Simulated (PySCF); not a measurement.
# CoI4−: ligand-field states

What do calculations give for the ligand-field states of CoI4−?

Computed with PySCF 2.14.0 and routines of our own; the level stands in each step. Atoms count from 0.

## (1) The starting structure

5 atoms, charge -1, states of the metal's open shell are computed; geometry from: model geometry, bond lengths from ionic radii.

## (2) Ligand-field states: state-averaged CASSCF in water

The job: settings as JSON, then the geometry in Å.

```
{"job": {"kind": "lf", "basis": {"metal": "x2c-TZVPall", "ligand": "x2c-SVPall"}, "nevpt": true, "solvent": "water"}, "charge": -1, "metal": "Co", "open_shell": "d6"}
Co     0.000000     0.000000     0.000000
I      1.472243     1.472243     1.472244
I     -1.472243    -1.472243     1.472244
I     -1.472243     1.472243    -1.472244
I      1.472243    -1.472243    -1.472244
```

With the program's defaults for keys left out, this is: state-averaged CASSCF of the metal d shell, SC-NEVPT2 on the averaged canonical orbitals, state-interaction spin-orbit coupling.

Started as:

```
$ OMP_NUM_THREADS=1 python lf_run.py task.json out
```

The driver reads the jobs from task.json and runs them one after another.

The program printed:

```text
basis functions 192, electrons 240, active (6e, 5o)
stage 1: DIIS on the effective Fock matrix, level shift 0.30
cycle   1  E = -29829.0895539121  dE = -2.983e+04  max|g| = 4.038e+00
cycle   2  E = -29832.0378092668  dE = -2.948e+00  max|g| = 3.401e+00
cycle   3  E = -29833.3178090969  dE = -1.280e+00  max|g| = 3.707e+00
cycle   4  E = -29839.5186115098  dE = -6.201e+00  max|g| = 9.422e-01
cycle   5  E = -29839.8305606332  dE = -3.119e-01  max|g| = 4.313e-01
cycle   6  E = -29838.0263953584  dE =  1.804e+00  max|g| = 1.414e+00
cycle   7  E = -29839.3460941565  dE = -1.320e+00  max|g| = 9.560e-01
cycle   8  E = -29839.0692444155  dE =  2.768e-01  max|g| = 9.921e-01
cycle   9  E = -29839.7069609592  dE = -6.377e-01  max|g| = 6.793e-01
cycle  10  E = -29839.3286154626  dE =  3.783e-01  max|g| = 8.653e-01
cycle  11  E = -29839.6602035787  dE = -3.316e-01  max|g| = 6.992e-01
cycle  12  E = -29839.5510641659  dE =  1.091e-01  max|g| = 7.276e-01
cycle  13  E = -29839.9038171588  dE = -3.528e-01  max|g| = 4.996e-01
cycle  14  E = -29839.9073848073  dE = -3.568e-03  max|g| = 4.600e-01
cycle  15  E = -29839.7549325320  dE =  1.525e-01  max|g| = 5.726e-01
stage 2: quasi-Newton rotations from the point of smallest gradient
cycle  17  E = -29840.0830481346  dE = -2.525e-01  max|g| = 1.118e-01
cycle  18  E = -29840.2112035823  dE = -1.282e-01  max|g| = 1.322e-01
cycle  20  E = -29840.3018599282  dE = -9.066e-02  max|g| = 7.585e-02
cycle  21  E = -29840.3128152040  dE = -1.096e-02  max|g| = 8.050e-02
cycle  22  E = -29840.3132784290  dE = -4.632e-04  max|g| = 1.038e-01
cycle  23  E = -29840.3200499553  dE = -6.772e-03  max|g| = 6.778e-03
cycle  24  E = -29840.3202045163  dE = -1.546e-04  max|g| = 3.770e-03
cycle  25  E = -29840.3202189329  dE = -1.442e-05  max|g| = 6.441e-04
cycle  26  E = -29840.3202199812  dE = -1.048e-06  max|g| = 1.794e-04
cycle  27  E = -29840.3202200846  dE = -1.034e-07  max|g| = 8.487e-05
cycle  28  E = -29840.3202200932  dE = -8.557e-09  max|g| = 1.332e-05
cycle  29  E = -29840.3202200938  dE = -6.039e-10  max|g| = 5.102e-06
converged average energy = -29840.3202200938

 mult deg   label        CASSCF/cm-1   NEVPT2/cm-1
   5   2   5E                  0.0           0.0
   5   3   5T2              2128.7        9754.8
   3   3   3T1             17897.4       10334.0
   3   3   3T1             19822.6       17297.4
   1   3   1T2             27467.0       19101.2
   3   2   3E              19642.1       19620.5
   3   3   3T2             20160.0       19642.3
   1   2   1E              27344.9       20400.0
   3   1   3A2             22279.8       20772.3
   3   1   3A1             24035.7       21276.4
   3   3   3T1             23363.1       26163.1
   1   1   1A1             30000.5       26571.2
   3   2   3E              25619.7       26624.9
   1   3   1T2             29374.5       27629.1
   3   3   3T2             24237.6       28789.9
   1   1   1A2             29484.6       28896.6
   1   3   1T1             30314.0       30098.6
   3   2   3E              32129.3       30330.2
   3   3   3T1             27304.7       30714.4
   1   2   1E              37846.4       32616.7
   3   3   3T2             34590.0       34786.1
   3   3   3T2             30163.9       35840.8
   1   2   1E              33914.9       36665.4
   3   3   3T1             29543.3       37866.6
   1   3   1T2             33033.9       38642.4
   1   1   1A1             36747.8       38958.9
   1   3   1T2             42999.5       42575.4
   1   3   1T1             46631.9       44416.4
   1   3   1T2             47833.2       45597.3
   3   3   3T1             53284.7       45899.0
   3   1   3A2             53033.8       46249.1
   1   3   1T1             38454.5       46345.0
   1   1   1A2             47428.5       46851.7
   1   1   1A1             44666.0       51586.8
   3   3   3T2             55973.9       51878.7
   1   1   1A1             60482.0       52723.0
   1   3   1T1             60549.3       53839.2
   1   2   1E              61942.7       55995.4
   3   3   3T1             59274.5       56191.7
   1   3   1T2             66821.1       63678.1
   1   3   1T2             83236.7       69601.0
   1   2   1E              85021.1       72280.6
   1   1   1A1            108604.0       85920.5

spin-orbit levels / cm-1
      0.00  x1  5E 0.99
     13.70  x3  5E 1.00
     27.38  x2  5E 1.00
     40.37  x3  5E 1.00
     53.36  x1  5E 1.00
   9680.72  x1  5T2 0.78 3T1 0.21
   9722.14  x3  5T2 0.94 3T1 0.06
   9739.53  x3  5T2 0.99
   9808.81  x1  5T2 0.99
   9808.82  x1  5T2 0.99
   9809.06  x3  5T2 0.99
   9859.79  x3  5T2 1.00
  10033.60  x1  3T1 0.79 5T2 0.21
  10204.42  x2  3T1 0.93 5T2 0.07
  10204.43  x1  3T1 0.93 5T2 0.07
  10587.58  x3  3T1 0.99
  10598.47  x2  3T1 0.99
  17067.91  x1  3T1 0.98
  17067.92  x2  3T1 0.98
  17097.20  x1  3T1 0.99
  17097.24  x1  3T1 0.99
  17604.54  x1  3T1 1.00
  17604.60  x2  3T1 1.00
  17837.66  x1  3T1 0.99
  18930.64  x2  1T2 0.77 3T2 0.14 3E 0.06
  18930.74  x1  1T2 0.77 3T2 0.14 3E 0.06
  19442.73  x1  3T2 0.84 1E 0.15
  19442.75  x1  3T2 0.84 1E 0.15
  19469.29  x2  3T2 0.51 3E 0.49
  19469.31  x1  3T2 0.50 3E 0.49
```

Run time: 63 s. Hardware: 1 thread of Arm Neoverse V1, shared host; peak memory 0.64 GiB.

Key values:

```
             quantity     value
spin-orbit constant ζ  317 cm⁻¹
```

Powder susceptibility:

```
T (K)  χT (cm³ K/mol)  μ(eff)
    2           0.655    2.29
    5           1.572    3.55
   10           2.418    4.40
   20           2.901    4.82
   30           3.028    4.92
   50           3.098    4.98
   75           3.119    4.99
  100           3.127    5.00
  150           3.133    5.00
  200           3.137    5.01
  250           3.141    5.01
  300           3.144    5.01
```

## (3) Ligand-field states: state-averaged CASSCF (bond length × 0.92) in water

The job: settings as JSON, then the geometry in Å.

```
{"job": {"kind": "lf", "basis": {"metal": "x2c-TZVPall", "ligand": "x2c-SVPall"}, "nevpt": true, "solvent": "water", "reuse": true}, "charge": -1, "metal": "Co", "open_shell": "d6"}
Co     0.000000     0.000000     0.000000
I      1.354464     1.354464     1.354464
I     -1.354464    -1.354464     1.354464
I     -1.354464     1.354464    -1.354464
I      1.354464    -1.354464    -1.354464
```

Method: state-averaged CASSCF of the metal d shell, SC-NEVPT2 on the averaged canonical orbitals, state-interaction spin-orbit coupling.

The program printed:

```text
basis functions 192, electrons 240, active (6e, 5o)
start from the orbitals of the previous structure
stage 1: DIIS on the effective Fock matrix, level shift 0.30
cycle   1  E = -29833.4862768708  dE = -2.983e+04  max|g| = 7.469e+00
cycle   2  E = -29839.7696435085  dE = -6.283e+00  max|g| = 4.877e-01
cycle   3  E = -29839.8077214374  dE = -3.808e-02  max|g| = 2.379e-01
cycle   4  E = -29839.5897086788  dE =  2.180e-01  max|g| = 6.168e-01
cycle   5  E = -29839.9013327928  dE = -3.116e-01  max|g| = 3.966e-01
cycle   6  E = -29839.7479283392  dE =  1.534e-01  max|g| = 4.670e-01
cycle   7  E = -29839.8646165825  dE = -1.167e-01  max|g| = 3.885e-01
cycle   8  E = -29839.9783933380  dE = -1.138e-01  max|g| = 3.568e-01
cycle   9  E = -29840.1970001353  dE = -2.186e-01  max|g| = 1.648e-01
cycle  10  E = -29840.2260791086  dE = -2.908e-02  max|g| = 9.197e-02
cycle  11  E = -29840.2377770617  dE = -1.170e-02  max|g| = 4.741e-02
cycle  12  E = -29840.2215990135  dE =  1.618e-02  max|g| = 5.964e-02
cycle  13  E = -29840.1857070376  dE =  3.589e-02  max|g| = 1.015e-01
cycle  14  E = -29840.1186417260  dE =  6.707e-02  max|g| = 1.661e-01
cycle  15  E = -29840.0006731197  dE =  1.180e-01  max|g| = 2.507e-01
stage 2: quasi-Newton rotations from the point of smallest gradient
cycle  17  E = -29840.2495086831  dE = -1.173e-02  max|g| = 5.082e-02
cycle  19  E = -29840.2534327764  dE = -3.924e-03  max|g| = 2.389e-02
cycle  20  E = -29840.2547719491  dE = -1.339e-03  max|g| = 8.677e-03
cycle  21  E = -29840.2549315498  dE = -1.596e-04  max|g| = 2.415e-03
cycle  22  E = -29840.2549428011  dE = -1.125e-05  max|g| = 6.075e-04
cycle  23  E = -29840.2549435013  dE = -7.002e-07  max|g| = 1.280e-04
cycle  24  E = -29840.2549435280  dE = -2.671e-08  max|g| = 1.871e-05
cycle  25  E = -29840.2549435292  dE = -1.197e-09  max|g| = 6.024e-06
converged average energy = -29840.2549435292

 mult deg   label        CASSCF/cm-1   NEVPT2/cm-1
   5   2   5E                  0.0           0.0
   3   3   3T1             15103.7        4210.4
   5   3   5T2              3529.7       12334.5
   1   3   1T2             23763.6       12553.5
   1   2   1E              23627.7       13945.1
   3   3   3T1             17639.9       14846.7
   3   3   3T2             18162.6       16942.1
   3   2   3E              17972.6       17689.6
   3   1   3A1             21709.3       18721.3
   3   1   3A2             20451.9       18953.7
   1   1   1A1             26949.8       21073.8
   1   3   1T2             26432.9       24743.9
   3   2   3E              23946.2       25199.0
   1   1   1A2             26889.6       25987.1
   3   3   3T1             22427.3       26421.3
   1   3   1T1             27717.4       27135.2
   3   2   3E              29651.5       28765.8
   3   3   3T2             23640.9       29553.9
   3   3   3T1             26666.2       31282.9
   1   2   1E              32030.5       32071.8
   3   3   3T2             32495.9       32953.1
   1   2   1E              34828.0       33726.4
   3   3   3T2             29988.0       35617.2
   1   3   1T2             31906.7       38431.4
   1   1   1A1             35002.7       38666.8
   3   3   3T1             30772.1       39441.6
   1   3   1T2             40841.6       40202.5
   3   3   3T1             49058.7       43067.5
   3   1   3A2             49002.7       43249.0
   1   3   1T1             43664.5       43496.3
   1   3   1T2             45181.4       43830.7
   1   1   1A1             44609.9       44763.8
   1   3   1T1             38504.8       44774.4
   1   1   1A2             44532.4       45115.5
   1   3   1T1             55977.2       50909.0
   3   3   3T2             53318.8       51224.3
   1   2   1E              57523.6       52594.9
   3   3   3T1             56309.4       54191.9
   1   1   1A1             57909.9       55720.1
   1   3   1T2             64190.3       61979.1
   1   3   1T2             76938.1       64467.0
   1   2   1E              78866.8       67345.2
   1   1   1A1            100476.8       78949.0

spin-orbit levels / cm-1
      0.00  x1  5E 0.99
     20.38  x3  5E 0.99
     39.96  x2  5E 1.00
     53.83  x3  5E 1.00
     67.75  x1  5E 1.00
   3783.37  x1  3T1 0.99
   4039.09  x3  3T1 0.99
   4537.65  x3  3T1 1.00
   4540.95  x2  3T1 0.99
  12171.23  x1  5T2 0.98
  12175.53  x3  5T2 0.99
  12176.24  x3  5T2 0.98
  12451.85  x2  5T2 0.98
  12455.13  x3  5T2 0.99
  12552.16  x3  1T2 0.91 5T2 0.07
  12670.43  x3  5T2 0.94 1T2 0.06
  13942.10  x2  1E 0.96
  14893.27  x2  3T1 0.96
  14895.90  x3  3T1 0.98
  14989.68  x3  3T1 0.98
  15061.25  x1  3T1 0.98
  16834.52  x3  3T2 0.92 3E 0.07
  16927.64  x2  3T2 0.97
  17170.01  x3  3T2 0.93 3E 0.06
  17334.60  x1  3T2 1.00
  17803.28  x3  3E 0.93 3T2 0.06
```

Run time: 49 s. Hardware: 1 thread of Arm Neoverse V1, shared host; peak memory 0.64 GiB.

Warnings kept with the result: strongly covalent, metal-shell active space is small for this complex.

In short:

```
             quantity     value
spin-orbit constant ζ  221 cm⁻¹
```

Powder susceptibility:

```
T (K)  χT (cm³ K/mol)  μ(eff)
    2           0.430    1.85
   20           2.648    4.60
  100           3.067    4.95
  300           3.089    4.97
```

## (4) Ligand-field states: state-averaged CASSCF (bond length × 0.96) in water

The job: settings as JSON, then the geometry in Å.

```
{"job": {"kind": "lf", "basis": {"metal": "x2c-TZVPall", "ligand": "x2c-SVPall"}, "nevpt": true, "solvent": "water", "reuse": true}, "charge": -1, "metal": "Co", "open_shell": "d6"}
Co     0.000000     0.000000     0.000000
I      1.413353     1.413353     1.413354
I     -1.413353    -1.413353     1.413354
I     -1.413353     1.413353    -1.413354
I      1.413353    -1.413353    -1.413354
```

Level: state-averaged CASSCF of the metal d shell, SC-NEVPT2 on the averaged canonical orbitals, state-interaction spin-orbit coupling.

The program printed:

```text
basis functions 192, electrons 240, active (6e, 5o)
start from the orbitals of the previous structure
stage 1: DIIS on the effective Fock matrix, level shift 0.30
cycle   1  E = -29837.8104185925  dE = -2.984e+04  max|g| = 4.838e+00
cycle   2  E = -29840.0065371787  dE = -2.196e+00  max|g| = 3.938e-01
cycle   3  E = -29840.1586349743  dE = -1.521e-01  max|g| = 4.936e-01
cycle   4  E = -29840.0799659479  dE =  7.867e-02  max|g| = 3.109e-01
cycle   5  E = -29839.6239577581  dE =  4.560e-01  max|g| = 7.062e-01
cycle   6  E = -29838.4679940623  dE =  1.156e+00  max|g| = 1.302e+00
cycle   7  E = -29837.3947576389  dE =  1.073e+00  max|g| = 1.903e+00
cycle   8  E = -29837.1273557901  dE =  2.674e-01  max|g| = 2.077e+00
cycle   9  E = -29837.2734558844  dE = -1.461e-01  max|g| = 2.041e+00
cycle  10  E = -29837.3545421841  dE = -8.109e-02  max|g| = 2.008e+00
cycle  11  E = -29837.4115462132  dE = -5.700e-02  max|g| = 1.974e+00
cycle  12  E = -29837.4818556146  dE = -7.031e-02  max|g| = 1.935e+00
cycle  13  E = -29837.5375080030  dE = -5.565e-02  max|g| = 1.892e+00
cycle  14  E = -29838.2605131595  dE = -7.230e-01  max|g| = 1.456e+00
cycle  15  E = -29839.1726501992  dE = -9.121e-01  max|g| = 8.338e-01
stage 2: quasi-Newton rotations from the point of smallest gradient
cycle  17  E = -29840.1984332917  dE = -1.185e-01  max|g| = 2.469e-01
cycle  18  E = -29840.2796980204  dE = -8.126e-02  max|g| = 6.317e-02
cycle  19  E = -29840.2915994399  dE = -1.190e-02  max|g| = 8.897e-02
cycle  20  E = -29840.2978132276  dE = -6.214e-03  max|g| = 3.413e-02
cycle  21  E = -29840.2995445451  dE = -1.731e-03  max|g| = 2.291e-02
cycle  22  E = -29840.3003598189  dE = -8.153e-04  max|g| = 9.093e-03
cycle  23  E = -29840.3004687396  dE = -1.089e-04  max|g| = 3.271e-03
cycle  24  E = -29840.3004834625  dE = -1.472e-05  max|g| = 1.264e-03
cycle  25  E = -29840.3004849979  dE = -1.535e-06  max|g| = 4.192e-04
cycle  26  E = -29840.3004851877  dE = -1.899e-07  max|g| = 1.464e-04
cycle  27  E = -29840.3004852234  dE = -3.565e-08  max|g| = 6.405e-05
cycle  28  E = -29840.3004852288  dE = -5.472e-09  max|g| = 2.348e-05
cycle  29  E = -29840.3004852295  dE = -6.839e-10  max|g| = 8.972e-06
converged average energy = -29840.3004852295

 mult deg   label        CASSCF/cm-1   NEVPT2/cm-1
   5   2   5E                  0.0           0.0
   3   3   3T1             16699.1        7746.9
   5   3   5T2              2754.9       10843.4
   3   3   3T1             18918.2       16197.9
   1   3   1T2             25878.9       16361.9
   1   2   1E              25767.5       17763.2
   3   3   3T2             19347.3       18458.2
   3   2   3E              18950.7       18813.5
   3   1   3A2             21518.9       20015.4
   3   1   3A1             23057.8       20202.3
   1   1   1A1             28738.5       24296.4
   3   2   3E              24933.0       26059.8
   3   3   3T1             22985.8       26437.8
   1   3   1T2             28139.6       26451.5
   1   1   1A2             28401.9       27683.9
   1   3   1T1             29242.4       28860.3
   3   3   3T2             24007.6       29190.8
   3   2   3E              31085.3       29627.8
   3   3   3T1             27044.6       30954.0
   1   2   1E              36484.7       32571.6
   3   3   3T2             33741.2       33929.7
   1   2   1E              33212.5       35223.1
   3   3   3T2             30142.4       35914.7
   1   3   1T2             32589.3       38570.0
   3   3   3T1             30110.3       38674.2
   1   1   1A1             36022.9       38812.3
   1   3   1T2             42154.1       41717.2
   1   3   1T1             45340.4       43719.9
   3   3   3T1             51463.6       44560.2
   1   3   1T2             46705.0       44790.1
   3   1   3A2             51363.4       45017.5
   1   1   1A2             46224.9       46099.1
   1   3   1T1             38585.8       46161.4
   1   1   1A1             44942.6       49666.4
   3   3   3T2             54796.0       51518.3
   1   3   1T1             58573.2       52442.6
   1   1   1A1             59047.1       53237.2
   1   2   1E              60079.3       54538.4
   3   3   3T1             58027.2       55308.5
   1   3   1T2             65697.8       62976.4
   1   3   1T2             80555.3       67389.8
   1   2   1E              82445.2       70217.6
   1   1   1A1            105148.2       82980.2

spin-orbit levels / cm-1
      0.00  x1  5E 0.99
     14.41  x3  5E 1.00
     28.71  x2  5E 1.00
     41.20  x3  5E 1.00
     53.70  x1  5E 1.00
   7346.73  x1  3T1 0.99
   7574.57  x3  3T1 1.00
   8015.47  x3  3T1 1.00
   8021.66  x2  3T1 1.00
  10769.37  x3  5T2 1.00
  10772.24  x3  5T2 0.99
  10775.61  x1  5T2 0.99
  10927.03  x3  5T2 1.00
  10927.84  x2  5T2 0.99
  11040.74  x3  5T2 1.00
  15915.59  x3  3T1 0.71 1T2 0.29
  16074.31  x2  3T1 0.99
  16425.54  x3  3T1 0.99
  16499.08  x1  1T2 0.68 3T1 0.29
  16499.09  x2  1T2 0.68 3T1 0.29
  16590.11  x1  3T1 0.99
  17623.52  x2  1E 0.79 3T2 0.20
  18350.84  x3  3T2 0.84 3E 0.15
  18594.92  x3  3T2 0.76 3E 0.22
  18615.95  x2  3T2 0.79 1E 0.20
  18713.21  x1  3T2 1.00
  18950.39  x3  3E 0.85 3T2 0.15
```

It took 54 s on 1 thread of Arm Neoverse V1, shared host; peak memory 0.64 GiB.

Key values:

```
             quantity     value
spin-orbit constant ζ  276 cm⁻¹
```

Powder susceptibility:

```
T (K)  χT (cm³ K/mol)  μ(eff)
    2           0.616    2.22
   20           2.860    4.78
  100           3.103    4.98
  300           3.120    5.00
```

[end of part 1 of 2]
